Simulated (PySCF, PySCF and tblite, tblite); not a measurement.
# C5H6F4O: conformers and averaged spectra, part 2 of 3

PySCF and tblite. Atoms count from 0.

### Step 6. Single-point energy, conformer 1: B3LYP/def2-SVP in water

Job settings and geometry (Å):

```
{"job": {"xc": "B3LYP", "basis": "def2-SVP", "solvent": "water", "kind": "sp"}, "charge": 0, "multiplicity": 1}
C      2.579086     0.226158    -0.600053
C      1.422029    -0.560218    -0.091990
O      1.455064    -1.669702     0.358559
C      0.061188     0.198613    -0.207035
F     -0.210623     0.368701    -1.538934
F      0.211481     1.460586     0.279051
C     -1.087021    -0.528092     0.475327
C     -2.417590     0.197395     0.296870
F     -3.440909    -0.656942     0.533527
F     -2.549355     1.198717     1.193216
H      2.374989     0.555846    -1.618138
H      2.698505     1.119973     0.012238
H      3.485356    -0.371371    -0.568079
H     -1.168280    -1.526156     0.041733
H     -0.865747    -0.622512     1.540199
H     -2.555772     0.617947    -0.711030
```

What it wrote:

```text
coarse grid: 14584 points
cycle   1  E = -667.8446990752  dE =  1.421e+00  |g| = 1.272e+00  |ddm| = 4.257e+00
cycle   2  E = -667.1500669121  dE =  6.946e-01  |g| = 2.329e+00  |ddm| = 3.574e+00
cycle   3  E = -668.1186018393  dE = -9.685e-01  |g| = 2.847e-01  |ddm| = 2.624e+00
cycle   4  E = -668.1328929720  dE = -1.429e-02  |g| = 1.112e-01  |ddm| = 3.298e-01
cycle   5  E = -668.1349684721  dE = -2.076e-03  |g| = 2.549e-02  |ddm| = 1.098e-01
cycle   6  E = -668.1351107676  dE = -1.423e-04  |g| = 5.883e-03  |ddm| = 2.901e-02
cycle   7  E = -668.1351172907  dE = -6.523e-06  |g| = 1.663e-03  |ddm| = 5.557e-03
final grid: 145896 points
cycle   8  E = -668.2387323271  dE = -4.130e-05  |g| = 9.601e-03  |ddm| = 3.059e-02
cycle   9  E = -668.2387015890  dE =  3.074e-05  |g| = 1.618e-02  |ddm| = 2.054e-02
cycle  10  E = -668.2387486729  dE = -4.708e-05  |g| = 2.065e-03  |ddm| = 1.419e-02
cycle  11  E = -668.2387494807  dE = -8.078e-07  |g| = 2.792e-04  |ddm| = 2.004e-03
cycle  12  E = -668.2387494911  dE = -1.035e-08  |g| = 1.291e-04  |ddm| = 3.442e-04
cycle  13  E = -668.2387494946  dE = -3.515e-09  |g| = 1.311e-05  |ddm| = 1.286e-04
cycle  14  E = -668.2387494946  dE = -3.865e-11  |g| = 4.539e-06  |ddm| = 1.611e-05
converged SCF energy = -668.2387494946
```

Run time: 14 s. Hardware: 1 thread of Arm Neoverse V1, shared host.

Key values: HOMO -7.52 eV, LUMO -1.32 eV; dipole 2.75 D.

### Step 7. Shieldings, conformer 2: B97-2/pcSseg-1 in water

Job settings and geometry (Å):

```
{"job": {"xc": "B97-2", "basis": "pcSseg-1", "solvent": "water", "kind": "nmr", "pop": false}, "charge": 0, "multiplicity": 1}
C     -1.922907     1.091650     0.554547
C     -1.278131     0.098323    -0.346721
O     -1.498953    -0.053579    -1.513764
C     -0.236182    -0.835658     0.343741
F     -0.821401    -2.054317     0.516352
F      0.052534    -0.407097     1.606393
C      1.043038    -0.989428    -0.474633
C      1.931195     0.236602    -0.309958
F      3.014062     0.140376    -1.108351
F      1.272494     1.361282    -0.687005
H     -2.706977     1.622089     0.022529
H     -2.325134     0.588981     1.432582
H     -1.166575     1.797297     0.897479
H      1.590640    -1.872866    -0.142321
H      0.764565    -1.103415    -1.525477
H      2.280135     0.388704     0.723196
```

What it wrote:

```text
coarse grid: 14584 points
cycle   1  E = -668.1279654666  dE =  1.489e+00  |g| = 1.254e+00  |ddm| = 3.470e+00
cycle   2  E = -667.5037880876  dE =  6.242e-01  |g| = 2.267e+00  |ddm| = 2.295e+00
cycle   3  E = -668.3830817398  dE = -8.793e-01  |g| = 2.706e-01  |ddm| = 1.730e+00
cycle   4  E = -668.3954769400  dE = -1.240e-02  |g| = 1.061e-01  |ddm| = 2.328e-01
cycle   5  E = -668.3972459227  dE = -1.769e-03  |g| = 2.391e-02  |ddm| = 7.613e-02
cycle   6  E = -668.3973618820  dE = -1.160e-04  |g| = 5.680e-03  |ddm| = 2.019e-02
cycle   7  E = -668.3973677293  dE = -5.847e-06  |g| = 1.528e-03  |ddm| = 4.161e-03
final grid: 145896 points
cycle   8  E = -668.4784575514  dE = -9.500e-05  |g| = 1.340e-02  |ddm| = 3.612e-02
cycle   9  E = -668.4784298573  dE =  2.769e-05  |g| = 1.886e-02  |ddm| = 1.832e-02
cycle  10  E = -668.4784809600  dE = -5.110e-05  |g| = 1.883e-03  |ddm| = 1.194e-02
cycle  11  E = -668.4784815670  dE = -6.070e-07  |g| = 5.455e-04  |ddm| = 1.460e-03
cycle  12  E = -668.4784816124  dE = -4.545e-08  |g| = 1.763e-04  |ddm| = 4.098e-04
cycle  13  E = -668.4784816191  dE = -6.681e-09  |g| = 2.107e-05  |ddm| = 1.471e-04
cycle  14  E = -668.4784816192  dE = -6.935e-11  |g| = 8.617e-06  |ddm| = 1.833e-05
converged SCF energy = -668.4784816192

GIAO shielding tensors (ppm)
atom      isotropic    diamagn.    paramagn.     s11        s22        s33       span
  0 C      157.671     251.992     -94.321    132.509    153.000    187.503     54.994
  1 C      -22.034     252.521    -274.555   -115.736    -40.526     90.160    205.895
  2 O     -271.945     402.201    -674.147   -790.860   -371.452    346.477   1137.337
  3 C       64.266     245.906    -181.641     47.863     60.001     84.932     37.068
  4 F      291.748     474.320    -182.572    194.316    334.171    346.758    152.442
  5 F      311.105     477.845    -166.740    217.423    350.240    365.651    148.228
  6 C      144.102     254.991    -110.889    121.854    144.026    166.427     44.573
  7 C       66.651     240.891    -174.240     49.448     65.617     84.889     35.441
  8 F      318.043     469.127    -151.083    213.435    338.196    402.500    189.065
  9 F      313.234     478.301    -165.067    217.630    331.084    390.987    173.357
 10 H       29.498      27.894       1.604     25.907     27.394     35.193      9.286
 11 H       28.711      28.601       0.110     24.665     28.953     32.515      7.850
 12 H       28.975      30.375      -1.400     25.418     29.290     32.217      6.798
 13 H       29.016      29.356      -0.340     25.311     28.498     33.241      7.930
 14 H       28.430      31.039      -2.609     25.413     27.977     31.900      6.487
 15 H       25.218      28.452      -3.235     22.420     25.623     27.609      5.189
```

Run time: 34 s. Hardware: 1 thread of Arm Neoverse V1, shared host.

Key values: HOMO -7.70 eV, LUMO -1.32 eV; dipole 2.85 D.

### Step 8. Single-point energy, conformer 2: B3LYP/def2-SVP in water

Changed since step 7:

```diff
@@ -1,2 +1,2 @@
-{"job": {"xc": "B97-2", "basis": "pcSseg-1", "solvent": "water", "kind": "nmr", "pop": false}, "charge": 0, "multiplicity": 1}
+{"job": {"xc": "B3LYP", "basis": "def2-SVP", "solvent": "water", "kind": "sp"}, "charge": 0, "multiplicity": 1}
 C     -1.922907     1.091650     0.554547
```

What it wrote:

```text
coarse grid: 14584 points
cycle   1  E = -667.8438206751  dE =  1.431e+00  |g| = 1.274e+00  |ddm| = 4.241e+00
cycle   2  E = -667.1054797195  dE =  7.383e-01  |g| = 2.380e+00  |ddm| = 3.257e+00
cycle   3  E = -668.1184541740  dE = -1.013e+00  |g| = 2.887e-01  |ddm| = 2.341e+00
cycle   4  E = -668.1331438968  dE = -1.469e-02  |g| = 1.150e-01  |ddm| = 3.163e-01
cycle   5  E = -668.1353576843  dE = -2.214e-03  |g| = 2.675e-02  |ddm| = 1.059e-01
cycle   6  E = -668.1355133111  dE = -1.556e-04  |g| = 5.977e-03  |ddm| = 3.006e-02
cycle   7  E = -668.1355200190  dE = -6.708e-06  |g| = 1.684e-03  |ddm| = 5.565e-03
final grid: 145896 points
cycle   8  E = -668.2393764284  dE = -4.855e-05  |g| = 9.147e-03  |ddm| = 3.890e-02
cycle   9  E = -668.2393541894  dE =  2.224e-05  |g| = 1.449e-02  |ddm| = 1.880e-02
cycle  10  E = -668.2393910479  dE = -3.686e-05  |g| = 1.833e-03  |ddm| = 1.223e-02
cycle  11  E = -668.2393916689  dE = -6.210e-07  |g| = 3.431e-04  |ddm| = 1.714e-03
cycle  12  E = -668.2393916869  dE = -1.798e-08  |g| = 1.303e-04  |ddm| = 3.678e-04
cycle  13  E = -668.2393916906  dE = -3.746e-09  |g| = 1.632e-05  |ddm| = 1.254e-04
cycle  14  E = -668.2393916907  dE = -5.457e-11  |g| = 4.615e-06  |ddm| = 2.060e-05
converged SCF energy = -668.2393916907
```

It took 14 s on 1 thread of Arm Neoverse V1, shared host.

In short: HOMO -7.50 eV, LUMO -1.27 eV; dipole 2.64 D.

### Step 9. Shieldings, conformer 3: B97-2/pcSseg-1 in water

Job settings and geometry (Å):

```
{"job": {"xc": "B97-2", "basis": "pcSseg-1", "solvent": "water", "kind": "nmr", "pop": false}, "charge": 0, "multiplicity": 1}
C     -2.438848     0.223408     0.205330
C     -1.046378     0.542692    -0.209335
O     -0.619293     1.627497    -0.493350
C     -0.122650    -0.711426    -0.283974
F     -0.599804    -1.500790    -1.296303
F     -0.288462    -1.456300     0.841121
C      1.350962    -0.423978    -0.545174
C      1.984895     0.509917     0.480221
F      1.955295    -0.027831     1.720351
F      3.292318     0.679432     0.173568
H     -2.841816    -0.551175    -0.446481
H     -2.424997    -0.181305     1.217443
H     -3.059274     1.113917     0.166943
H      1.892812    -1.373923    -0.536979
H      1.441730     0.035398    -1.530625
H      1.515909     1.503412     0.525834
```

What it wrote:

```text
coarse grid: 14584 points
cycle   1  E = -668.1280683081  dE =  1.483e+00  |g| = 1.251e+00  |ddm| = 3.485e+00
cycle   2  E = -667.5286878073  dE =  5.994e-01  |g| = 2.237e+00  |ddm| = 2.326e+00
cycle   3  E = -668.3828282851  dE = -8.541e-01  |g| = 2.614e-01  |ddm| = 1.759e+00
cycle   4  E = -668.3942219013  dE = -1.139e-02  |g| = 1.059e-01  |ddm| = 2.292e-01
cycle   5  E = -668.3959923518  dE = -1.770e-03  |g| = 2.338e-02  |ddm| = 7.808e-02
cycle   6  E = -668.3961038519  dE = -1.115e-04  |g| = 5.673e-03  |ddm| = 1.992e-02
cycle   7  E = -668.3961096031  dE = -5.751e-06  |g| = 1.548e-03  |ddm| = 4.210e-03
final grid: 145896 points
cycle   8  E = -668.4780493071  dE = -8.868e-05  |g| = 1.404e-02  |ddm| = 3.394e-02
cycle   9  E = -668.4780182463  dE =  3.106e-05  |g| = 1.987e-02  |ddm| = 1.940e-02
cycle  10  E = -668.4780750585  dE = -5.681e-05  |g| = 2.068e-03  |ddm| = 1.257e-02
cycle  11  E = -668.4780758113  dE = -7.529e-07  |g| = 5.263e-04  |ddm| = 1.587e-03
cycle  12  E = -668.4780758537  dE = -4.240e-08  |g| = 1.746e-04  |ddm| = 4.066e-04
cycle  13  E = -668.4780758601  dE = -6.417e-09  |g| = 2.273e-05  |ddm| = 1.515e-04
cycle  14  E = -668.4780758602  dE = -8.117e-11  |g| = 8.749e-06  |ddm| = 1.821e-05
converged SCF energy = -668.4780758602

GIAO shielding tensors (ppm)
atom      isotropic    diamagn.    paramagn.     s11        s22        s33       span
  0 C      160.434     251.099     -90.665    138.256    152.738    190.309     52.053
  1 C      -21.036     252.766    -273.803   -116.541    -34.465     87.897    204.438
  2 O     -277.752     403.515    -681.267   -804.821   -373.842    345.406   1150.228
  3 C       65.753     247.821    -182.068     46.931     68.374     81.953     35.022
  4 F      285.293     476.212    -190.918    185.365    325.668    344.846    159.481
  5 F      294.900     477.741    -182.841    214.079    329.330    341.291    127.212
  6 C      144.868     251.834    -106.966    125.496    143.276    165.832     40.336
  7 C       66.879     244.622    -177.744     49.421     66.554     84.661     35.240
  8 F      313.436     475.332    -161.896    218.920    331.822    389.566    170.646
  9 F      312.158     469.096    -156.938    206.663    340.482    389.330    182.667
 10 H       28.701      28.119       0.582     24.429     29.188     32.485      8.056
 11 H       28.711      29.156      -0.446     24.355     29.252     32.525      8.170
 12 H       29.573      27.629       1.944     25.926     27.600     35.193      9.266
 13 H       28.920      28.855       0.065     25.421     29.061     32.278      6.857
 14 H       28.922      30.410      -1.488     25.675     28.069     33.022      7.347
 15 H       24.982      29.650      -4.668     21.487     25.435     28.026      6.538
```

Wall time 35 s (1 thread of Arm Neoverse V1, shared host).

In short: HOMO -7.75 eV, LUMO -1.46 eV; dipole 2.70 D.

### Step 10. Single-point energy, conformer 3: B3LYP/def2-SVP in water

Changed since step 9:

```diff
@@ -1,2 +1,2 @@
-{"job": {"xc": "B97-2", "basis": "pcSseg-1", "solvent": "water", "kind": "nmr", "pop": false}, "charge": 0, "multiplicity": 1}
+{"job": {"xc": "B3LYP", "basis": "def2-SVP", "solvent": "water", "kind": "sp"}, "charge": 0, "multiplicity": 1}
 C     -2.438848     0.223408     0.205330
```

What it wrote:

```text
coarse grid: 14584 points
cycle   1  E = -667.8421738837  dE =  1.425e+00  |g| = 1.273e+00  |ddm| = 4.259e+00
cycle   2  E = -667.1345267608  dE =  7.076e-01  |g| = 2.347e+00  |ddm| = 3.472e+00
cycle   3  E = -668.1170031521  dE = -9.825e-01  |g| = 2.806e-01  |ddm| = 2.531e+00
cycle   4  E = -668.1306989825  dE = -1.370e-02  |g| = 1.139e-01  |ddm| = 3.208e-01
cycle   5  E = -668.1328780683  dE = -2.179e-03  |g| = 2.606e-02  |ddm| = 1.097e-01
cycle   6  E = -668.1330270517  dE = -1.490e-04  |g| = 5.983e-03  |ddm| = 2.947e-02
cycle   7  E = -668.1330336863  dE = -6.635e-06  |g| = 1.702e-03  |ddm| = 5.600e-03
final grid: 145896 points
cycle   8  E = -668.2381210538  dE = -4.498e-05  |g| = 9.271e-03  |ddm| = 3.170e-02
cycle   9  E = -668.2380969131  dE =  2.414e-05  |g| = 1.492e-02  |ddm| = 1.930e-02
cycle  10  E = -668.2381359736  dE = -3.906e-05  |g| = 1.865e-03  |ddm| = 1.292e-02
cycle  11  E = -668.2381366237  dE = -6.501e-07  |g| = 3.296e-04  |ddm| = 1.836e-03
cycle  12  E = -668.2381366398  dE = -1.610e-08  |g| = 1.338e-04  |ddm| = 3.897e-04
cycle  13  E = -668.2381366437  dE = -3.877e-09  |g| = 1.367e-05  |ddm| = 1.316e-04
cycle  14  E = -668.2381366437  dE = -3.797e-11  |g| = 4.294e-06  |ddm| = 1.633e-05
converged SCF energy = -668.2381366437
```

It took 14 s on 1 thread of Arm Neoverse V1, shared host.

In short: HOMO -7.56 eV, LUMO -1.42 eV; dipole 2.54 D.

### Step 11. Shieldings, conformer 4: B97-2/pcSseg-1 in water

Job settings and geometry (Å):

```
{"job": {"xc": "B97-2", "basis": "pcSseg-1", "solvent": "water", "kind": "nmr", "pop": false}, "charge": 0, "multiplicity": 1}
C      1.853107    -0.559108     1.018953
C      1.144366     0.502937     0.248587
O      1.150285     1.675400     0.490639
C      0.304190    -0.020438    -0.953048
F      0.897669    -1.106821    -1.522818
F      0.281773     0.929180    -1.924984
C     -1.131150    -0.384149    -0.564604
C     -1.750744     0.643490     0.374012
F     -3.090615     0.478137     0.417202
F     -1.307554     0.444153     1.640150
H      2.441737    -1.183186     0.349582
H      2.488866    -0.101946     1.771437
H      1.115704    -1.194035     1.508625
H     -1.734219    -0.437424    -1.474238
H     -1.132837    -1.363568    -0.081239
H     -1.538176     1.686321     0.096966
```

What it wrote:

```text
coarse grid: 14584 points
cycle   1  E = -668.1228620158  dE =  1.497e+00  |g| = 1.260e+00  |ddm| = 3.478e+00
cycle   2  E = -667.4778681653  dE =  6.450e-01  |g| = 2.298e+00  |ddm| = 2.282e+00
cycle   3  E = -668.3810800921  dE = -9.032e-01  |g| = 2.697e-01  |ddm| = 1.710e+00
cycle   4  E = -668.3933600636  dE = -1.228e-02  |g| = 1.087e-01  |ddm| = 2.319e-01
cycle   5  E = -668.3952296196  dE = -1.870e-03  |g| = 2.410e-02  |ddm| = 7.718e-02
cycle   6  E = -668.3953471454  dE = -1.175e-04  |g| = 5.728e-03  |ddm| = 2.082e-02
cycle   7  E = -668.3953531572  dE = -6.012e-06  |g| = 1.476e-03  |ddm| = 4.280e-03
final grid: 145896 points
cycle   8  E = -668.4761992576  dE = -9.199e-05  |g| = 1.356e-02  |ddm| = 3.774e-02
cycle   9  E = -668.4761707775  dE =  2.848e-05  |g| = 1.911e-02  |ddm| = 1.870e-02
cycle  10  E = -668.4762234647  dE = -5.269e-05  |g| = 1.991e-03  |ddm| = 1.225e-02
cycle  11  E = -668.4762241491  dE = -6.844e-07  |g| = 5.440e-04  |ddm| = 1.498e-03
cycle  12  E = -668.4762241940  dE = -4.491e-08  |g| = 1.834e-04  |ddm| = 4.137e-04
cycle  13  E = -668.4762242013  dE = -7.289e-09  |g| = 2.077e-05  |ddm| = 1.481e-04
cycle  14  E = -668.4762242014  dE = -7.617e-11  |g| = 8.102e-06  |ddm| = 1.882e-05
converged SCF energy = -668.4762242014

GIAO shielding tensors (ppm)
atom      isotropic    diamagn.    paramagn.     s11        s22        s33       span
  0 C      157.394     252.342     -94.948    132.349    150.773    189.060     56.711
  1 C      -22.995     252.854    -275.848   -114.995    -42.881     88.892    203.887
  2 O     -279.467     401.561    -681.028   -821.383   -373.491    356.475   1177.858
  3 C       63.609     246.198    -182.589     48.172     57.882     84.773     36.601
  4 F      298.675     475.313    -176.638    181.510    349.259    365.258    183.748
  5 F      303.680     475.072    -171.393    221.857    322.587    366.595    144.738
  6 C      140.029     252.589    -112.560    126.001    133.993    160.093     34.093
  7 C       67.215     242.395    -175.180     48.222     65.738     87.685     39.463
  8 F      314.520     469.428    -154.908    201.055    335.998    406.506    205.452
  9 F      307.644     476.527    -168.883    218.462    330.188    374.282    155.820
 10 H       28.582      28.946      -0.365     24.065     29.381     32.300      8.235
 11 H       29.532      28.096       1.436     26.086     27.372     35.137      9.052
 12 H       29.165      30.467      -1.302     25.836     29.254     32.405      6.569
 13 H       28.773      29.049      -0.276     25.143     28.627     32.549      7.406
 14 H       28.797      30.666      -1.869     25.996     28.775     31.620      5.624
 15 H       25.449      29.063      -3.614     22.626     26.153     27.568      4.942
```

It took 35 s on 1 thread of Arm Neoverse V1, shared host.

In short: HOMO -7.70 eV, LUMO -1.31 eV; dipole 3.11 D.

### Step 12. Single-point energy, conformer 4: B3LYP/def2-SVP in water

Changed since step 11:

```diff
@@ -1,2 +1,2 @@
-{"job": {"xc": "B97-2", "basis": "pcSseg-1", "solvent": "water", "kind": "nmr", "pop": false}, "charge": 0, "multiplicity": 1}
+{"job": {"xc": "B3LYP", "basis": "def2-SVP", "solvent": "water", "kind": "sp"}, "charge": 0, "multiplicity": 1}
 C      1.853107    -0.559108     1.018953
```

What it wrote:

```text
coarse grid: 14584 points
cycle   1  E = -667.8376939821  dE =  1.440e+00  |g| = 1.282e+00  |ddm| = 4.250e+00
cycle   2  E = -667.0744603373  dE =  7.632e-01  |g| = 2.415e+00  |ddm| = 3.273e+00
cycle   3  E = -668.1160895735  dE = -1.042e+00  |g| = 2.885e-01  |ddm| = 2.316e+00
cycle   4  E = -668.1307250865  dE = -1.464e-02  |g| = 1.177e-01  |ddm| = 3.187e-01
cycle   5  E = -668.1330607197  dE = -2.336e-03  |g| = 2.689e-02  |ddm| = 1.079e-01
cycle   6  E = -668.1332180063  dE = -1.573e-04  |g| = 6.047e-03  |ddm| = 3.170e-02
cycle   7  E = -668.1332249334  dE = -6.927e-06  |g| = 1.655e-03  |ddm| = 5.828e-03
final grid: 145896 points
cycle   8  E = -668.2366433854  dE = -4.689e-05  |g| = 9.221e-03  |ddm| = 3.457e-02
cycle   9  E = -668.2366175103  dE =  2.588e-05  |g| = 1.512e-02  |ddm| = 1.955e-02
cycle  10  E = -668.2366585747  dE = -4.106e-05  |g| = 1.982e-03  |ddm| = 1.282e-02
cycle  11  E = -668.2366593105  dE = -7.359e-07  |g| = 3.079e-04  |ddm| = 1.742e-03
cycle  12  E = -668.2366593243  dE = -1.380e-08  |g| = 1.293e-04  |ddm| = 3.600e-04
cycle  13  E = -668.2366593279  dE = -3.602e-09  |g| = 1.607e-05  |ddm| = 1.277e-04
cycle  14  E = -668.2366593280  dE = -6.048e-11  |g| = 3.810e-06  |ddm| = 2.155e-05
converged SCF energy = -668.2366593280
```

Wall time 15 s (1 thread of Arm Neoverse V1, shared host).

This run: HOMO -7.50 eV, LUMO -1.26 eV; dipole 2.89 D.

### Step 13. Shieldings, conformer 5: B97-2/pcSseg-1 in water

Job settings and geometry (Å):

```
{"job": {"xc": "B97-2", "basis": "pcSseg-1", "solvent": "water", "kind": "nmr", "pop": false}, "charge": 0, "multiplicity": 1}
C      2.083662    -0.731437     0.448686
C      1.048451     0.309545     0.690053
O      0.809889     0.851274     1.732500
C      0.234501     0.729043    -0.572251
F      0.501693    -0.075813    -1.629717
F      0.677737     1.965632    -0.952189
C     -1.268023     0.814337    -0.292954
C     -1.892815    -0.551812    -0.037873
F     -1.951520    -1.287763    -1.168782
F     -1.158278    -1.276320     0.841291
H      2.728587    -0.427475    -0.374467
H      2.663984    -0.896388     1.351478
H      1.588751    -1.655826     0.151574
H     -1.393987     1.444782     0.588939
H     -1.765178     1.270909    -1.150945
H     -2.915052    -0.473741     0.363246
```

What it wrote:

```text
coarse grid: 14584 points
cycle   1  E = -668.1275069843  dE =  1.490e+00  |g| = 1.254e+00  |ddm| = 3.468e+00
cycle   2  E = -667.5154776776  dE =  6.120e-01  |g| = 2.252e+00  |ddm| = 2.294e+00
cycle   3  E = -668.3813991770  dE = -8.659e-01  |g| = 2.764e-01  |ddm| = 1.737e+00
cycle   4  E = -668.3944780799  dE = -1.308e-02  |g| = 1.031e-01  |ddm| = 2.355e-01
cycle   5  E = -668.3961312416  dE = -1.653e-03  |g| = 2.356e-02  |ddm| = 7.474e-02
cycle   6  E = -668.3962439286  dE = -1.127e-04  |g| = 5.728e-03  |ddm| = 2.003e-02
cycle   7  E = -668.3962497853  dE = -5.857e-06  |g| = 1.554e-03  |ddm| = 4.172e-03
final grid: 145896 points
cycle   8  E = -668.4779452929  dE = -8.760e-05  |g| = 1.453e-02  |ddm| = 3.400e-02
cycle   9  E = -668.4779110286  dE =  3.426e-05  |g| = 2.068e-02  |ddm| = 2.024e-02
cycle  10  E = -668.4779730072  dE = -6.198e-05  |g| = 2.341e-03  |ddm| = 1.329e-02
cycle  11  E = -668.4779739632  dE = -9.561e-07  |g| = 5.090e-04  |ddm| = 1.712e-03
cycle  12  E = -668.4779740030  dE = -3.976e-08  |g| = 1.739e-04  |ddm| = 3.955e-04
cycle  13  E = -668.4779740095  dE = -6.499e-09  |g| = 2.161e-05  |ddm| = 1.457e-04
cycle  14  E = -668.4779740096  dE = -6.958e-11  |g| = 9.017e-06  |ddm| = 1.770e-05
converged SCF energy = -668.4779740096

GIAO shielding tensors (ppm)
atom      isotropic    diamagn.    paramagn.     s11        s22        s33       span
  0 C      158.065     251.991     -93.926    134.057    152.868    187.270     53.213
  1 C      -22.650     252.190    -274.839   -116.251    -41.868     90.170    206.421
  2 O     -266.579     402.295    -668.874   -778.892   -367.839    346.993   1125.884
  3 C       63.777     245.133    -181.356     45.973     60.635     84.722     38.749
  4 F      306.498     477.498    -170.999    215.785    341.879    361.832    146.047
  5 F      292.895     474.452    -181.558    185.936    341.866    350.882    164.946
  6 C      143.588     254.705    -111.117    128.120    138.288    164.357     36.237
  7 C       67.247     234.800    -167.553     49.482     66.413     85.845     36.363
  8 F      311.288     474.731    -163.442    198.537    327.771    407.556    209.019
  9 F      310.462     478.986    -168.524    220.175    319.649    391.562    171.387
 10 H       28.705      28.572       0.133     24.661     28.889     32.565      7.903
 11 H       29.509      27.980       1.528     25.957     27.374     35.194      9.237
 12 H       28.833      30.412      -1.578     25.219     29.327     31.953      6.734
 13 H       28.459      30.977      -2.517     25.380     27.147     32.850      7.471
 14 H       29.011      29.253      -0.242     25.945     27.747     33.341      7.396
 15 H       25.246      25.672      -0.425     22.380     23.532     29.827      7.448
```

Run time: 36 s. Hardware: 1 thread of Arm Neoverse V1, shared host.

Key values: HOMO -7.64 eV, LUMO -1.26 eV; dipole 1.32 D.

(Part 2 of 3 ends here.)
